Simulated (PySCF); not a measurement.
# CeH₄O₄−: ligand-field states

Wanted: ligand-field states for CeH₄O₄−.

Computed with PySCF 2.14.0 and routines of our own; the level stands in each step. Atoms count from 0.

### Step 1. The starting structure

9 atoms, charge -1, states of the metal's open shell are computed; geometry from: model geometry, bond lengths from ionic radii.

### Step 2. Ligand-field states: state-averaged CASSCF in water

What the job is given:

```
{"job": {"kind": "lf", "basis": {"metal": "x2c-TZVPall", "ligand": "x2c-SVPall"}, "nevpt": true, "solvent": "water"}, "charge": -1, "metal": "Ce", "open_shell": "f1"}
Ce     0.000000     0.000000     0.000000
O      1.304811     1.304811     1.304812
H      1.050895     2.182266     1.616581
O     -1.304811    -1.304811     1.304812
H     -1.050895    -2.182266     1.616581
O     -1.304811     1.304811    -1.304812
H     -2.182266     1.050895    -1.616581
O      1.304811    -1.304811    -1.304812
H      2.182266    -1.050895    -1.616581
```

Method: state-averaged CASSCF of the metal f shell, SC-NEVPT2 on the averaged canonical orbitals, state-interaction spin-orbit coupling.

Run with:

```bash
$ OMP_NUM_THREADS=1 python lf_run.py task.json out
```

One launch serves the whole session: the jobs run in the order shown.

The log of the run:

```text
basis functions 180, electrons 95, active (1e, 7o)
stage 1: DIIS on the effective Fock matrix, level shift 0.30
cycle   1  E = -9158.4457323857  dE = -9.158e+03  max|g| = 8.288e-01
cycle   2  E = -9158.6755085816  dE = -2.298e-01  max|g| = 3.086e-01
cycle   3  E = -9158.7645322663  dE = -8.902e-02  max|g| = 1.374e-01
cycle   4  E = -9158.8006943390  dE = -3.616e-02  max|g| = 4.172e-02
cycle   5  E = -9158.8069343051  dE = -6.240e-03  max|g| = 2.030e-02
cycle   6  E = -9158.8090628687  dE = -2.129e-03  max|g| = 1.375e-02
cycle   7  E = -9158.8097214289  dE = -6.586e-04  max|g| = 9.187e-03
cycle   8  E = -9158.8100048152  dE = -2.834e-04  max|g| = 6.361e-03
cycle   9  E = -9158.8101295728  dE = -1.248e-04  max|g| = 4.190e-03
cycle  10  E = -9158.8101811037  dE = -5.153e-05  max|g| = 2.768e-03
cycle  11  E = -9158.8101985202  dE = -1.742e-05  max|g| = 1.786e-03
cycle  12  E = -9158.8102014433  dE = -2.923e-06  max|g| = 1.150e-03
cycle  13  E = -9158.8102018691  dE = -4.258e-07  max|g| = 7.520e-04
cycle  14  E = -9158.8102020310  dE = -1.620e-07  max|g| = 4.785e-04
cycle  15  E = -9158.8102025782  dE = -5.472e-07  max|g| = 2.941e-04
cycle  16  E = -9158.8102027923  dE = -2.141e-07  max|g| = 1.808e-04
cycle  17  E = -9158.8102029172  dE = -1.249e-07  max|g| = 1.062e-04
cycle  18  E = -9158.8102029704  dE = -5.319e-08  max|g| = 6.220e-05
cycle  19  E = -9158.8102029853  dE = -1.491e-08  max|g| = 4.698e-05
cycle  20  E = -9158.8102029890  dE = -3.698e-09  max|g| = 4.195e-05
cycle  21  E = -9158.8102029904  dE = -1.375e-09  max|g| = 2.912e-05
cycle  22  E = -9158.8102029907  dE = -3.492e-10  max|g| = 2.096e-05
cycle  23  E = -9158.8102029910  dE = -2.492e-10  max|g| = 1.598e-05
cycle  24  E = -9158.8102029911  dE = -9.277e-11  max|g| = 1.197e-05
cycle  25  E = -9158.8102029911  dE = -5.275e-11  max|g| = 9.207e-06
converged average energy = -9158.8102029911

 mult deg   label        CASSCF/cm-1   NEVPT2/cm-1
   2   2   2E                  0.0           0.0
   2   1   2B                145.0         146.8
   2   1   2A                273.8         364.8
   2   2   2E                609.5         784.2
   2   1   2A               1284.3        1230.8

spin-orbit levels / cm-1
      0.00  x2  2E 0.78 2A 0.19
    252.11  x2  2B 0.51 2E 0.31 2E 0.18
    720.49  x2  2E 0.38 2A 0.30 2A 0.29
   2249.16  x2  2E 0.78 2B 0.22
   2627.00  x2  2A 0.48 2E 0.29 2E 0.19
   2754.47  x2  2E 0.69 2B 0.27 2E 0.04
   3246.72  x2  2A 0.65 2E 0.31 2A 0.04
```

Wall time 21 s (1 thread of Intel Xeon 6975P-C, shared host); peak memory 0.5 GiB.

From this job:

| quantity | value |
| --- | --- |
| spin-orbit constant ζ | 665 cm⁻¹ |

Powder susceptibility:

| T (K) | χT (cm³ K/mol) | μ(eff) |
| --- | --- | --- |
| 2 | 0.401 | 1.79 |
| 5 | 0.404 | 1.80 |
| 10 | 0.408 | 1.81 |
| 20 | 0.417 | 1.83 |
| 30 | 0.426 | 1.85 |
| 50 | 0.444 | 1.89 |
| 75 | 0.467 | 1.93 |
| 100 | 0.488 | 1.98 |
| 150 | 0.530 | 2.06 |
| 200 | 0.569 | 2.13 |
| 250 | 0.603 | 2.20 |
| 300 | 0.633 | 2.25 |

### Step 3. Ligand-field states: state-averaged CASSCF (shift 0.1) in water

Settings changed since step 2:

```diff
@@ -1,2 +1,2 @@
-{"job": {"kind": "lf", "basis": {"metal": "x2c-TZVPall", "ligand": "x2c-SVPall"}, "nevpt": true, "solvent": "water"}, "charge": -1, "metal": "Ce", "open_shell": "f1"}
+{"job": {"kind": "lf", "basis": {"metal": "x2c-TZVPall", "ligand": "x2c-SVPall"}, "nevpt": true, "solvent": "water", "shift": 0.1}, "charge": -1, "metal": "Ce", "open_shell": "f1"}
 Ce     0.000000     0.000000     0.000000
```

Method: state-averaged CASSCF of the metal f shell, SC-NEVPT2 on the averaged canonical orbitals, state-interaction spin-orbit coupling.

The log of the run:

```text
basis functions 180, electrons 95, active (1e, 7o)
stage 1: DIIS on the effective Fock matrix, level shift 0.10
cycle   1  E = -9158.4457323857  dE = -9.158e+03  max|g| = 8.288e-01
cycle   2  E = -9154.9696405625  dE =  3.476e+00  max|g| = 3.793e+00
cycle   3  E = -9155.5462250079  dE = -5.766e-01  max|g| = 2.064e+00
cycle   4  E = -9158.6764972403  dE = -3.130e+00  max|g| = 2.868e-01
cycle   5  E = -9158.6614943521  dE =  1.500e-02  max|g| = 4.157e-01
cycle   6  E = -9158.7923776148  dE = -1.309e-01  max|g| = 1.491e-01
cycle   7  E = -9158.7915830740  dE =  7.945e-04  max|g| = 1.141e-01
cycle   8  E = -9158.8067081803  dE = -1.513e-02  max|g| = 4.348e-02
cycle   9  E = -9158.8087099929  dE = -2.002e-03  max|g| = 3.891e-02
cycle  10  E = -9158.8093358279  dE = -6.258e-04  max|g| = 2.742e-02
cycle  11  E = -9158.8097383807  dE = -4.026e-04  max|g| = 1.988e-02
...
cycle  32  E = -9158.8102029531  dE = -5.881e-09  max|g| = 1.903e-04
cycle  33  E = -9158.8102029662  dE = -1.312e-08  max|g| = 1.867e-04
cycle  34  E = -9158.8102029767  dE = -1.052e-08  max|g| = 1.659e-04
cycle  35  E = -9158.8102029827  dE = -6.008e-09  max|g| = 1.185e-04
cycle  36  E = -9158.8102029867  dE = -4.000e-09  max|g| = 6.356e-05
cycle  37  E = -9158.8102029888  dE = -2.028e-09  max|g| = 3.271e-05
cycle  38  E = -9158.8102029896  dE = -8.768e-10  max|g| = 2.714e-05
cycle  39  E = -9158.8102029902  dE = -6.057e-10  max|g| = 1.687e-05
cycle  40  E = -9158.8102029898  dE =  4.056e-10  max|g| = 3.590e-05
stage 2: quasi-Newton rotations from the point of smallest gradient
cycle  42  E = -9158.8102029908  dE = -5.984e-10  max|g| = 3.937e-06
converged average energy = -9158.8102029908

 mult deg   label        CASSCF/cm-1   NEVPT2/cm-1
   2   2   2E                  0.0           0.0
   2   1   2B                145.0         146.8
   2   1   2A                273.8         364.7
   2   2   2E                609.5         784.0
   2   1   2A               1284.4        1230.7

spin-orbit levels / cm-1
      0.00  x2  2E 0.78 2A 0.19
    252.07  x2  2B 0.51 2E 0.31 2E 0.18
    720.40  x2  2E 0.38 2A 0.30 2A 0.29
   2249.18  x2  2E 0.78 2B 0.22
   2626.94  x2  2A 0.48 2E 0.29 2E 0.19
   2754.39  x2  2E 0.69 2B 0.27 2E 0.04
   3246.64  x2  2A 0.65 2E 0.31 2A 0.04
```

Run time: 23 s. Hardware: 1 thread of Intel Xeon 6975P-C, shared host; peak memory 0.51 GiB.

From this job:

| quantity | value |
| --- | --- |
| spin-orbit constant ζ | 665 cm⁻¹ |

Powder susceptibility:

| T (K) | χT (cm³ K/mol) | μ(eff) |
| --- | --- | --- |
| 2 | 0.401 | 1.79 |
| 20 | 0.417 | 1.83 |
| 100 | 0.488 | 1.98 |
| 300 | 0.633 | 2.25 |

### Step 4. Ligand-field states: state-averaged CASSCF (solvent toluene) in toluene

Settings changed since step 3:

```diff
@@ -1,2 +1,2 @@
-{"job": {"kind": "lf", "basis": {"metal": "x2c-TZVPall", "ligand": "x2c-SVPall"}, "nevpt": true, "solvent": "water", "shift": 0.1}, "charge": -1, "metal": "Ce", "open_shell": "f1"}
+{"job": {"kind": "lf", "basis": {"metal": "x2c-TZVPall", "ligand": "x2c-SVPall"}, "nevpt": true, "solvent": "toluene"}, "charge": -1, "metal": "Ce", "open_shell": "f1"}
 Ce     0.000000     0.000000     0.000000
```

Method: state-averaged CASSCF of the metal f shell, SC-NEVPT2 on the averaged canonical orbitals, state-interaction spin-orbit coupling.

The log of the run, shortened:

```text
basis functions 180, electrons 95, active (1e, 7o)
stage 1: DIIS on the effective Fock matrix, level shift 0.30
cycle   1  E = -9158.3969890599  dE = -9.158e+03  max|g| = 8.288e-01
cycle   2  E = -9158.6215694964  dE = -2.246e-01  max|g| = 3.338e-01
cycle   3  E = -9158.7153365682  dE = -9.377e-02  max|g| = 1.426e-01
cycle   4  E = -9158.7537491966  dE = -3.841e-02  max|g| = 4.869e-02
cycle   5  E = -9158.7605142703  dE = -6.765e-03  max|g| = 1.897e-02
cycle   6  E = -9158.7627369317  dE = -2.223e-03  max|g| = 1.275e-02
cycle   7  E = -9158.7634185095  dE = -6.816e-04  max|g| = 8.657e-03
cycle   8  E = -9158.7637103421  dE = -2.918e-04  max|g| = 6.005e-03
cycle   9  E = -9158.7638356837  dE = -1.253e-04  max|g| = 4.027e-03
cycle  10  E = -9158.7638887995  dE = -5.312e-05  max|g| = 2.712e-03
[... 4 cycles left out ...]
cycle  15  E = -9158.7639156378  dE = -3.702e-07  max|g| = 3.758e-04
cycle  16  E = -9158.7639158676  dE = -2.299e-07  max|g| = 1.852e-04
cycle  17  E = -9158.7639159657  dE = -9.806e-08  max|g| = 1.642e-04
cycle  18  E = -9158.7639160170  dE = -5.129e-08  max|g| = 1.023e-04
cycle  19  E = -9158.7639160403  dE = -2.328e-08  max|g| = 8.509e-05
cycle  20  E = -9158.7639160491  dE = -8.875e-09  max|g| = 4.942e-05
cycle  21  E = -9158.7639160506  dE = -1.504e-09  max|g| = 3.493e-05
cycle  22  E = -9158.7639160513  dE = -6.403e-10  max|g| = 1.889e-05
cycle  23  E = -9158.7639160520  dE = -6.712e-10  max|g| = 1.047e-05
cycle  24  E = -9158.7639160520  dE = -9.823e-11  max|g| = 8.352e-06
converged average energy = -9158.7639160520

 mult deg   label        CASSCF/cm-1   NEVPT2/cm-1
   2   2   2E                  0.0           0.0
   2   1   2B                167.9         172.0
   2   1   2A                284.0         376.9
   2   2   2E                635.6         817.0
   2   1   2A               1281.5        1223.3

spin-orbit levels / cm-1
      0.00  x2  2E 0.78 2A 0.19
    276.60  x2  2B 0.51 2E 0.31 2E 0.18
    730.42  x2  2E 0.37 2A 0.31 2A 0.30
   2251.61  x2  2E 0.78 2B 0.21
   2643.42  x2  2A 0.48 2E 0.28 2E 0.18
   2779.23  x2  2E 0.68 2B 0.28 2E 0.04
   3249.87  x2  2A 0.64 2E 0.33 2A 0.03
```

Run time: 16 s. Hardware: 1 thread of Intel Xeon 6975P-C, shared host; peak memory 0.51 GiB.

From this job:

| quantity | value |
| --- | --- |
| spin-orbit constant ζ | 664 cm⁻¹ |

Powder susceptibility:

| T (K) | χT (cm³ K/mol) | μ(eff) |
| --- | --- | --- |
| 2 | 0.403 | 1.79 |
| 20 | 0.418 | 1.83 |
| 100 | 0.486 | 1.97 |
| 300 | 0.630 | 2.25 |

### Step 5. The runs side by side

From the NEVPT2 states (cm⁻¹; the spread is that of the fitted one-electron ligand-field levels):

| step | setting | ground state | next state | orbital spread | ζ | μ(eff), 300 K |
| --- | --- | --- | --- | --- | --- | --- |
| 2 | as given | 2E | 2B at 147 | 1231 | 665 | 2.25 |
| 3 | shift 0.1 | 2E | 2B at 147 | 1231 | 665 | 2.25 |
| 4 | solvent toluene | 2E | 2B at 172 | 1223 | 664 | 2.25 |

### Step 6. Summary of results

```
                                                         quantity       value
   spin-orbit constant ζ (step 2, state-averaged CASSCF in water)    665 cm⁻¹
ground multiplicity, μ(eff) at 300 K (step 2, 4 donors at 2.26 Å)  2, 2.25 μB
ground multiplicity, μ(eff) at 300 K (step 3, 4 donors at 2.26 Å)  2, 2.25 μB
ground multiplicity, μ(eff) at 300 K (step 4, 4 donors at 2.26 Å)  2, 2.25 μB
```

What this shows: In step 2, χT goes from 0.40 at 2 K to 0.63 cm³ K/mol at 300 K, as higher levels fill or mix in.
